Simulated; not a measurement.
# H6Os: what a guessed cell relaxes into, part 3 of 4

Where does this trial cell of H6Os go when cell and atoms are let free?

DFT PBE, scalar-relativistic, plane waves, PAW. Earlier steps stand in the parts before.

## Step 4: Another rough relaxation

The end of the coarse run is made exact in the group found at a tolerance of 0.06 Å and reduced to its primitive cell.

Contents of input.yaml:

```yaml
crystal:
  lattice:
    - [3.8783768416, 0.0, 0.0]
    - [0.0, 3.8783768416, 0.0]
    - [0.0, 0.0, 2.5192810011]
  atoms:
    - { symbol: H, position: [0.3160684384, 0.3160684384, 0.5] }
    - { symbol: H, position: [0.6839315616, 0.6839315616, 0.5] }
    - { symbol: H, position: [0.6839315616, 0.3160684384, 0.5] }
    - { symbol: H, position: [0.3160684384, 0.6839315616, 0.5] }
    - { symbol: H, position: [0.0, 0.5, 0.0] }
    - { symbol: H, position: [0.5, 0.0, 0.0] }
    - { symbol: Os, position: [0.0, 0.0, 0.5] }
basis:
  ecutwfc: 420
kpoints:
  mp_grid: { grid: [4, 4, 6] }
hamiltonian:
  xc: pbe
scf:
  occupations: { method: gaussian, width: 0.1 }
  lower_state_search: "off"
output:
  forces: true
  stress: true
  eigenvalues: true
relax:
  adjacent_minimum: "off"
  f_tol: 0.04
  max_steps: 70
  cell: { stress_tol: 0.4 }
```

The run is started by

```bash
dft run input.yaml --threads 1 --pin off --max-ram 2048MiB --backend cpu --events-out ev --progress --plain --runs-dir out
```

What it wrote:

```text
Warning: RAYON_NUM_THREADS=1 ignored (pool sized by the plan → 1); use --threads N
Engine: dft, x86_64-unknown-linux-gnu
Pseudopotentials: kind: paw
Pseudopotential: H, paw, valence charge 1, recommended cutoff 420 eV (normal), H.paw
Pseudopotential: Os, paw, valence charge 16, recommended cutoff 420 eV (normal), Os.paw
Functional definition: PBE
  parameter kappa = 0.804
  parameter beta = 0.06672455060314922
  exchange = pbe_x(kappa = kappa, mu = beta*pi^2/3)
  correlation = pbe_c(beta = beta)
Crystal: 7 atoms, lattice volume = 37.895 Å³
Basis set: ecut = 420 eV, 745 PW (Γ), exchange–correlation on 54×54×36 points (8 copies of the dense FFT grid, shifted against one another)
Bands: 18, of which v1, the nominal top of the filled ones, is band 11 counted from 1 (10 counted from 0)
Symmetry: 16 space group operations
Space group: P4/mmm (ITA 123), of the structure as read, at distance tolerance 3.4e-5 Å
k-points: 24 of 96
Non-local potential: H, projectors of the file, l = 0: 2, l = 1: 1
Non-local potential: Os, projectors of the file, l = 0: 3, l = 1: 2, l = 2: 2, l = 3: 1
PAW form: soft (Blöchl's): semilocal exchange-correlation on the pseudo side does not see the compensation charge
PAW one-centre angular grid: H, 110 points (default); XC on 64 Gauss nodes
PAW one-centre angular grid: Os, 590 points (default); XC on 64 Gauss nodes
Initial density: superposition of atomic densities (neutral atoms: chi_scale 0, normalization atom), corrected by the library's trained network
Initial wavefunctions: pseudopotential atomic-orbital guess
Functional: x = pbe(κ = 0.804, μ = 0.2195149727645171), c = pbe(β = 0.06672455060314922)
SCF iter   1: F=—  HF=-11473.777858 eV  |F-HF|=—  |Δ(HF+E_count)|=         —  Δρ=1.13e-2  dr2=3.17e-2  ethr=1.77e-3  ⟨swp⟩=5.0  Hψ=1915  notcnv=0  defer=6
preconditioner: auto → none  [insulator: Δε(μ)=0.164 eV  Ē_g=11.053 eV  σ=0.100 eV  W_gap=0.51  n_scr=8 (ndim 8)  ℏωp=22.6 eV  f_vac=0.000  D(μ)=1.46/eV (n_scr^D=10)  ε∞_Penn≈5.2]
SCF iter   2: F=—  HF=-11473.777036 eV  |F-HF|=—  |Δ(HF+E_count)|=   8.22e-4  Δρ=5.29e-3  dr2=5.37e-3  ethr=1.44e-4  ⟨swp⟩=1.0  Hψ=624  notcnv=0  defer=10
SCF iter   3: F=—  HF=-11473.777310 eV  |F-HF|=—  |Δ(HF+E_count)|=   2.75e-4  Δρ=5.27e-4  dr2=8.09e-5  ethr=2.44e-5  ⟨swp⟩=1.2  Hψ=395  notcnv=0  defer=10
SCF iter   4: F=—  HF=-11473.777302 eV  |F-HF|=—  |Δ(HF+E_count)|=   8.46e-6  Δρ=1.05e-4  dr2=1.93e-6  ethr=3.68e-7  ⟨swp⟩=2.4  Hψ=509  notcnv=0  defer=10
SCF iter   5: F=—  HF=-11473.777303 eV  |F-HF|=—  |Δ(HF+E_count)|=   1.40e-6  Δρ=2.53e-5  dr2=1.41e-7  ethr=8.79e-9  ⟨swp⟩=2.6  Hψ=577  notcnv=0  defer=10
SCF iter   6: F=-11473.777303 eV  HF=-11473.777303 eV  |F-HF|=5.66e-10  |Δ(HF+E_count)|=   3.52e-8  Δρ=1.81e-6  dr2=3.86e-10  ethr=4.55e-10  ⟨swp⟩=7.5  Hψ=1628  notcnv=0
SCF 1 converged in 6 iterations: F = -11473.777303 eV  dr2 = 3.86e-10
relax step   1: F+E_penalty+E_count = -11473.77730332 eV  Δ(F+E_penalty+E_count) = +0.000e0 eV  max|allowed force component| = 5.282e-2 eV/Å  Δτ_max = 0.0000 Å  P = +1.146 GPa  Ω = 37.895 Å³  (6 SCF iters, dr2 threshold 1.00e-7 eV, accepted)
Crystal: 7 atoms, lattice volume = 36.831 Å³
Basis set: ecut = 420 eV, 737 PW (Γ), exchange–correlation on 54×54×36 points (8 copies of the dense FFT grid, shifted against one another)
Initial density: handed on by an earlier stage of this run
Initial wavefunctions: those handed on with the density
iter 1 solved again at ethr=1.32e-4 eV; its pass at ethr=3.10e-3 eV (dr2=2.90e-2 eV) is discarded
SCF iter   1: F=—  HF=-11473.771497 eV  |F-HF|=—  |Δ(HF+E_count)|=         —  Δρ=1.01e-2  dr2=2.86e-2  ethr=1.32e-4  ⟨swp⟩=1.2  Hψ=2563  notcnv=0
preconditioner: auto → Kerker (q_TF=auto, 2.504 Å⁻¹)  [metal: Δε(μ)=0.027 eV  Ē_g=11.251 eV  σ=0.100 eV  W_gap=0.15  n_scr=10 (ndim 8)  ℏωp=22.9 eV  f_vac=0.000  D(μ)=2.35/eV (n_scr^D=30)]
SCF iter   2: F=—  HF=-11473.769369 eV  |F-HF|=—  |Δ(HF+E_count)|=   2.13e-3  Δρ=6.26e-3  dr2=1.22e-2  ethr=1.30e-4  ⟨swp⟩=1.0  Hψ=432  notcnv=0
SCF iter   3: F=—  HF=-11473.767798 eV  |F-HF|=—  |Δ(HF+E_count)|=   1.57e-3  Δρ=5.29e-4  dr2=5.34e-5  ethr=5.54e-5  ⟨swp⟩=1.2  Hψ=449  notcnv=0
SCF iter   4: F=—  HF=-11473.767857 eV  |F-HF|=—  |Δ(HF+E_count)|=   5.91e-5  Δρ=1.33e-4  dr2=5.39e-6  ethr=2.43e-7  ⟨swp⟩=2.0  Hψ=586  notcnv=0
SCF iter   5: F=—  HF=-11473.767865 eV  |F-HF|=—  |Δ(HF+E_count)|=   8.60e-6  Δρ=3.29e-5  dr2=7.37e-7  ethr=2.45e-8  ⟨swp⟩=2.0  Hψ=572  notcnv=0
SCF iter   6: F=-11473.767866 eV  HF=-11473.767866 eV  |F-HF|=3.40e-10  |Δ(HF+E_count)|=   4.87e-7  Δρ=7.70e-6  dr2=2.77e-8  ethr=3.18e-9  ⟨swp⟩=5.4  Hψ=1684  notcnv=0
SCF 2 converged in 6 iterations: F = -11473.767866 eV  dr2 = 2.77e-8
relax step   2: F+E_penalty+E_count = -11473.76786571 eV  Δ(F+E_penalty+E_count) = +9.438e-3 eV  max|allowed force component| = 5.272e-2 eV/Å  Δτ_max = 0.0564 Å  P = +2.165 GPa  Ω = 36.831 Å³  energy of the carried Pulay correction = +2.056e-3 eV  (6 SCF iters, dr2 threshold 7.00e-7 eV, rejected (line search))
Crystal: 7 atoms, lattice volume = 37.988 Å³
Basis set: ecut = 420 eV, 761 PW (Γ), exchange–correlation on 54×54×36 points (8 copies of the dense FFT grid, shifted against one another)
iter 1 solved again at ethr=7.01e-5 eV; its pass at ethr=3.10e-3 eV (dr2=1.54e-2 eV) is discarded
SCF iter   1: F=—  HF=-11473.796600 eV  |F-HF|=—  |Δ(HF+E_count)|=         —  Δρ=7.75e-3  dr2=1.55e-2  ethr=7.01e-5  ⟨swp⟩=1.2  Hψ=2720  notcnv=0
preconditioner: auto → Kerker (q_TF=auto, 2.491 Å⁻¹)  [metal: Δε(μ)=0.081 eV  Ē_g=11.051 eV  σ=0.100 eV  W_gap=0.41  n_scr=10 (ndim 8)  ℏωp=22.5 eV  f_vac=0.004  D(μ)=2.06/eV (n_scr^D=18)]
SCF iter   2: F=—  HF=-11473.795702 eV  |F-HF|=—  |Δ(HF+E_count)|=   8.98e-4  Δρ=4.79e-3  dr2=6.61e-3  ethr=7.01e-5  ⟨swp⟩=1.0  Hψ=432  notcnv=0
SCF iter   3: F=—  HF=-11473.795217 eV  |F-HF|=—  |Δ(HF+E_count)|=   4.85e-4  Δρ=4.69e-4  dr2=5.60e-5  ethr=3.00e-5  ⟨swp⟩=1.2  Hψ=449  notcnv=0
SCF iter   4: F=—  HF=-11473.795250 eV  |F-HF|=—  |Δ(HF+E_count)|=   3.29e-5  Δρ=1.11e-4  dr2=5.00e-6  ethr=2.55e-7  ⟨swp⟩=2.0  Hψ=569  notcnv=0
SCF iter   5: F=—  HF=-11473.795264 eV  |F-HF|=—  |Δ(HF+E_count)|=   1.37e-5  Δρ=2.84e-5  dr2=6.34e-7  ethr=2.27e-8  ⟨swp⟩=2.0  Hψ=569  notcnv=0
SCF iter   6: F=—  HF=-11473.795266 eV  |F-HF|=—  |Δ(HF+E_count)|=   2.06e-6  Δρ=7.32e-6  dr2=2.42e-8  ethr=2.88e-9  ⟨swp⟩=2.0  Hψ=567  notcnv=0
SCF iter   7: F=-11473.795266 eV  HF=-11473.795266 eV  |F-HF|=4.33e-10  |Δ(HF+E_count)|=   7.57e-9  Δρ=1.45e-6  dr2=7.30e-10  ethr=2.04e-11  ⟨swp⟩=4.3  Hψ=1312  notcnv=0
SCF 3 converged in 7 iterations: F = -11473.795266 eV  dr2 = 7.30e-10
relax step   3: F+E_penalty+E_count = -11473.79526587 eV  Δ(F+E_penalty+E_count) = -1.796e-2 eV  max|allowed force component| = 1.344e-2 eV/Å  Δτ_max = 0.0140 Å  P = -0.438 GPa  Ω = 37.988 Å³  energy of the carried Pulay correction = -1.781e-4 eV  (7 SCF iters, accepted)
Crystal: 7 atoms, lattice volume = 37.743 Å³
iter 1 solved again at ethr=2.20e-6 eV; its pass at ethr=3.10e-3 eV (dr2=4.85e-4 eV) is discarded
SCF iter   1: F=—  HF=-11473.796526 eV  |F-HF|=—  |Δ(HF+E_count)|=         —  Δρ=1.13e-3  dr2=4.67e-4  ethr=2.20e-6  ⟨swp⟩=2.0  Hψ=2381  notcnv=0
preconditioner: auto → Kerker (q_TF=auto, 2.494 Å⁻¹)  [metal: Δε(μ)=0.067 eV  Ē_g=11.081 eV  σ=0.100 eV  W_gap=0.35  n_scr=10 (ndim 8)  ℏωp=22.6 eV  f_vac=0.000  D(μ)=2.11/eV (n_scr^D=18)]
SCF iter   2: F=—  HF=-11473.796481 eV  |F-HF|=—  |Δ(HF+E_count)|=   4.56e-5  Δρ=7.06e-4  dr2=1.92e-4  ethr=2.12e-6  ⟨swp⟩=1.0  Hψ=432  notcnv=0
SCF iter   3: F=—  HF=-11473.796463 eV  |F-HF|=—  |Δ(HF+E_count)|=   1.73e-5  Δρ=6.02e-5  dr2=7.41e-7  ethr=8.72e-7  ⟨swp⟩=1.1  Hψ=434  notcnv=0
iter 4 did not close the SCF: its close was put off for the readings that it lacked (scf_convergence_deferred on its scf_iter line)
SCF iter   4: F=-11473.796464 eV  HF=-11473.796464 eV  |F-HF|=9.04e-8  |Δ(HF+E_count)|=   4.76e-7  Δρ=1.25e-5  dr2=5.14e-8  ethr=3.37e-9  ⟨swp⟩=2.0  Hψ=601  notcnv=0
iter 5 did not close the SCF: its close was put off for the readings that it lacked (scf_convergence_deferred on its scf_iter line)
SCF iter   5: F=-11473.796464 eV  HF=-11473.796464 eV  |F-HF|=1.09e-9  |Δ(HF+E_count)|=   1.03e-7  Δρ=3.23e-6  dr2=6.85e-9  ethr=2.34e-10  ⟨swp⟩=2.0  Hψ=580  notcnv=0
SCF iter   6: F=-11473.796464 eV  HF=-11473.796464 eV  |F-HF|=1.29e-10  |Δ(HF+E_count)|=   2.32e-9  Δρ=1.00e-6  dr2=6.84e-10  ethr=3.11e-11  ⟨swp⟩=1.0  Hψ=1063  notcnv=0
SCF 4 converged in 6 iterations: F = -11473.796464 eV  dr2 = 6.84e-10
relax step   4: F+E_penalty+E_count = -11473.79646401 eV  Δ(F+E_penalty+E_count) = -1.198e-3 eV  max|allowed force component| = 2.391e-3 eV/Å  Δτ_max = 0.0063 Å  P = +0.193 GPa  Ω = 37.743 Å³  energy of the carried Pulay correction = +2.893e-4 eV  (6 SCF iters, dr2 threshold 7.00e-7 eV, accepted)
Initial wavefunctions: pseudopotential atomic-orbital guess (no wavefunctions were taken with the density)
iter 1 solved again at ethr=2.88e-8 eV; its pass at ethr=3.10e-3 eV (dr2=6.33e-6 eV) is discarded
SCF iter   1: F=—  HF=-11473.796280 eV  |F-HF|=—  |Δ(HF+E_count)|=         —  Δρ=1.93e-4  dr2=4.74e-7  ethr=2.88e-8  ⟨swp⟩=3.1  Hψ=3048  notcnv=0
preconditioner: auto → Kerker (q_TF=auto, 2.494 Å⁻¹)  [metal: Δε(μ)=0.065 eV  Ē_g=11.083 eV  σ=0.100 eV  W_gap=0.34  n_scr=10 (ndim 8)  ℏωp=22.6 eV  f_vac=0.000  D(μ)=2.13/eV (n_scr^D=18)]
SCF iter   2: F=—  HF=-11473.796322 eV  |F-HF|=—  |Δ(HF+E_count)|=   4.19e-5  Δρ=9.87e-5  dr2=1.27e-7  ethr=2.16e-9  ⟨swp⟩=2.3  Hψ=546  notcnv=0
iter 3 did not close the SCF: its close was put off for the readings that it lacked (scf_convergence_deferred on its scf_iter line)
SCF iter   3: F=-11473.796342 eV  HF=-11473.796342 eV  |F-HF|=1.48e-9  |Δ(HF+E_count)|=   2.07e-5  Δρ=1.64e-6  dr2=2.89e-10  ethr=5.77e-10  ⟨swp⟩=2.0  Hψ=588  notcnv=0
iter 4 did not close the SCF: its close was put off for the readings that it lacked (scf_convergence_deferred on its scf_iter line)
SCF iter   4: F=-11473.796342 eV  HF=-11473.796342 eV  |F-HF|=1.55e-10  |Δ(HF+E_count)|=   1.45e-9  Δρ=3.66e-7  dr2=2.36e-11  ethr=1.31e-12  ⟨swp⟩=2.0  Hψ=601  notcnv=0
iter 5 did not close the SCF: its close was put off for the readings that it lacked (scf_convergence_deferred on its scf_iter line)
SCF iter   5: F=-11473.796342 eV  HF=-11473.796342 eV  |F-HF|=5.46e-12  |Δ(HF+E_count)|=  1.53e-10  Δρ=7.49e-8  dr2=3.87e-12  ethr=1.00e-12  ⟨swp⟩=1.0  Hψ=432  notcnv=0
iter 6 did not close the SCF: its close was put off for the readings that it lacked (scf_convergence_deferred on its scf_iter line)
SCF iter   6: F=-11473.796342 eV  HF=-11473.796342 eV  |F-HF|=1.82e-12  |Δ(HF+E_count)|=  7.28e-12  Δρ=1.96e-8  dr2=1.73e-13  ethr=1.00e-12  ⟨swp⟩=1.0  Hψ=432  notcnv=0
SCF iter   7: F=-11473.796342 eV  HF=-11473.796342 eV  |F-HF|=3.64e-12  |Δ(HF+E_count)|=  7.28e-12  Δρ=4.17e-9  dr2=6.25e-15  ethr=1.00e-12  ⟨swp⟩=1.0  Hψ=960  notcnv=0
SCF 5 converged in 7 iterations: F = -11473.796342 eV  dr2 = 6.25e-15
relax step   5: F+E_penalty+E_count = -11473.79634240 eV  Δ(F+E_penalty+E_count) = +1.216e-4 eV  max|allowed force component| = 2.651e-3 eV/Å  Δτ_max = 0.0000 Å  P = +0.168 GPa  Ω = 37.743 Å³  stress off target by 1.83e-1 GPa  SCF on the basis re-selected at this cell (its energy is not comparable with the rows above)  (7 SCF iters)
basis re-selected at this cell: Δ(F+E_penalty+E_count) = +1.216e-4 eV, ΔP = -0.025 GPa vs the last step (what re-selecting the basis moved, of the pressure what is left beyond the Pulay correction that the steps carried, after the strain that the cell walked since its last selection, with what the two solves' SCF thresholds leave and, on support functions, any second-order correction that the steps lacked; it is no measure of the basis error at this ecutwfc). This SCF's stress stands 1.83e-1 GPa from its target on what of the cell is left free (relax.cell.stress_tol is 4.00e-1 GPa) and its largest allowed force component is 2.65e-3 eV/Å (relax.f_tol is 4.00e-2 eV/Å): within both
SCF converged after 7 iterations
Free energy (F): -11473.796342 eV
Harris-Foulkes:  -11473.796342 eV  (|F-HF|=3.64e-12)
Internal energy: -11473.785682 eV  (E = F + TS)
E sigma→0 (E₀):  -11473.791012 eV
Entropy (-TS):   -0.010660 eV (-1.523 meV/atom)
Fermi energy:    10.015386 eV
--- Per-component energies (eV) ---
  E_band       = -284.891713
  E_kinetic    = 637.125864
  E_local      = -1706.481995  (includes V_loc(G=0)·N_el)
  E_nonlocal   = 6.330559
  E_hartree    = 670.798848
  E_xc         = -318.100448
  E_vxc        = -350.787801  (∫ρ·V_xc dr)
  E_paw        = -9014.349320  (= ΣΔE_a)
  E_vpaw       = -212.670371  (= ΣTr[D̂ρ^β])
  E_aug_tail   = -0.005667  (compensation charges beyond the density's cutoff)
  E_ewald      = -1749.103524
  E_smearing   = -0.010660  (= −TS)
  E_closure    = 0.000000  (closes the sum)
  Σ components = -11473.796342   (vs F -11473.796342, Δ=0.00e0)
--- Forces (eV/Å), atoms counted from 1 ---
  atom   1  H      0.00265085     0.00265085     0.00000000
  atom   2  H     -0.00265085    -0.00265085     0.00000000
  atom   3  H     -0.00265085     0.00265085     0.00000000
  atom   4  H      0.00265085    -0.00265085     0.00000000
  atom   5  H      0.00000000     0.00000000     0.00000000
  atom   6  H      0.00000000     0.00000000     0.00000000
  atom   7  Os     0.00000000     0.00000000     0.00000000
  max |Σ_I F_I| component: 8.67e-19 eV/Å
--- Stress (GPa, compression-positive) ---
        0.182786       0.000000       0.000000
        0.000000       0.182786       0.000000
        0.000000       0.000000       0.137578
  P = ⅓ Tr σ = 0.1677 GPa (1.677 kbar)
--- Band table (eV; the first three rows and the last of 24) ---
  k-point 0: bands = ["-75.9742", "-35.4061", "-35.4061", "-35.0187", "-2.3495", "4.0494", "4.4455", "6.0637", "7.5953", "7.5953", "11.0614", "11.0614", "11.6086", "14.0825", "17.5579", "20.3992", "20.3992", "22.9416"]
  k-point 1: bands = ["-75.9573", "-35.3808", "-35.3808", "-35.2636", "-1.7660", "4.5777", "5.5643", "6.2642", "7.6397", "7.6397", "10.0842", "10.0842", "11.5514", "13.4288", "15.9726", "22.2074", "22.2074", "23.0865"]
  k-point 2: bands = ["-75.9236", "-35.7342", "-35.3298", "-35.3298", "-0.2392", "6.0965", "6.4223", "6.6957", "7.0091", "7.0091", "9.6398", "9.6398", "11.4378", "12.0451", "15.8979", "23.1710", "23.3729", "23.4954"]
  k-point 23: bands = ["-75.9064", "-35.9578", "-35.3136", "-35.3136", "2.2348", "4.0483", "4.0483", "7.7882", "7.8834", "7.8834", "9.7534", "12.6317", "13.0195", "13.0195", "13.7693", "14.3623", "17.4445", "24.1612"]
--- Relaxed structure (4 steps of the walk, 3 accepted, 1 SCFs on fresh bases) ---
  F+E_penalty+E_count = -11473.79634240 eV   max|allowed force component| = 2.651e-3 eV/Å   (the final SCF, on the basis selected at the relaxed cell)
  cell:  # Å, volume = 37.7431 Å³
    - [3.8381267360857745, 0.0, 0.0]
    - [0.0, 3.8381267360857745, 0.0]
    - [0.0, 0.0, 2.562116344433299]
  atoms:
    - { symbol: H, position: [0.31976911245253636, 0.31976911245253636, 0.49999999999999994] }
    - { symbol: H, position: [0.6802308875474636, 0.6802308875474636, 0.49999999999999994] }
    - { symbol: H, position: [0.6802308875474636, 0.31976911245253636, 0.49999999999999994] }
    - { symbol: H, position: [0.31976911245253636, 0.6802308875474636, 0.49999999999999994] }
    - { symbol: H, position: [-2.5558902556052034e-19, 0.5, 0.0] }
    - { symbol: H, position: [0.5, -7.980773091153675e-36, 0.0] }
    - { symbol: Os, position: [-2.5558902556052034e-19, 7.537396808311803e-36, 0.49999999999999994] }
```

It took 12 s on 1 thread of Intel Xeon Platinum 8259CL at 2.50GHz (Skylake/Cascade Lake), shared host; peak memory 0.39 GiB.

Relaxation path:

```
step  E - E(step 1) (eV/cell)  largest force component (eV/Å)  pressure (GPa)  volume (Å³)
   1                   0.0000                          0.0528            1.15        37.89
   2                   0.0094                          0.0527            2.17        36.83
   3                  -0.0180                          0.0134           -0.44        37.99
   4                  -0.0192                          0.0024            0.19        37.74
   5                  -0.0190                          0.0027            0.17        37.74
```

Step 1 is the start. Step 5 repeats the geometry before it on a plane-wave basis chosen anew for that cell, so its energy need not be comparable with the rows above. Step 2 was tried and not accepted.

|  | before | after | change |
| --- | --- | --- | --- |
| a (Å) | 3.878 | 3.838 | -1.0 % |
| b (Å) | 3.878 | 3.838 | -1.0 % |
| c (Å) | 2.519 | 2.562 | +1.7 % |
| volume (Å³/atom) | 5.41 | 5.39 | -0.4 % |
| shortest distance (Å) | 1.427 | 1.383 | -3.0 % |
| space group (0.01 Å) | P4/mmm | P4/mmm | same |

The run keeps the 16 symmetry operations of the start, so it could not have lowered the symmetry.

[end of part 3 of 4]
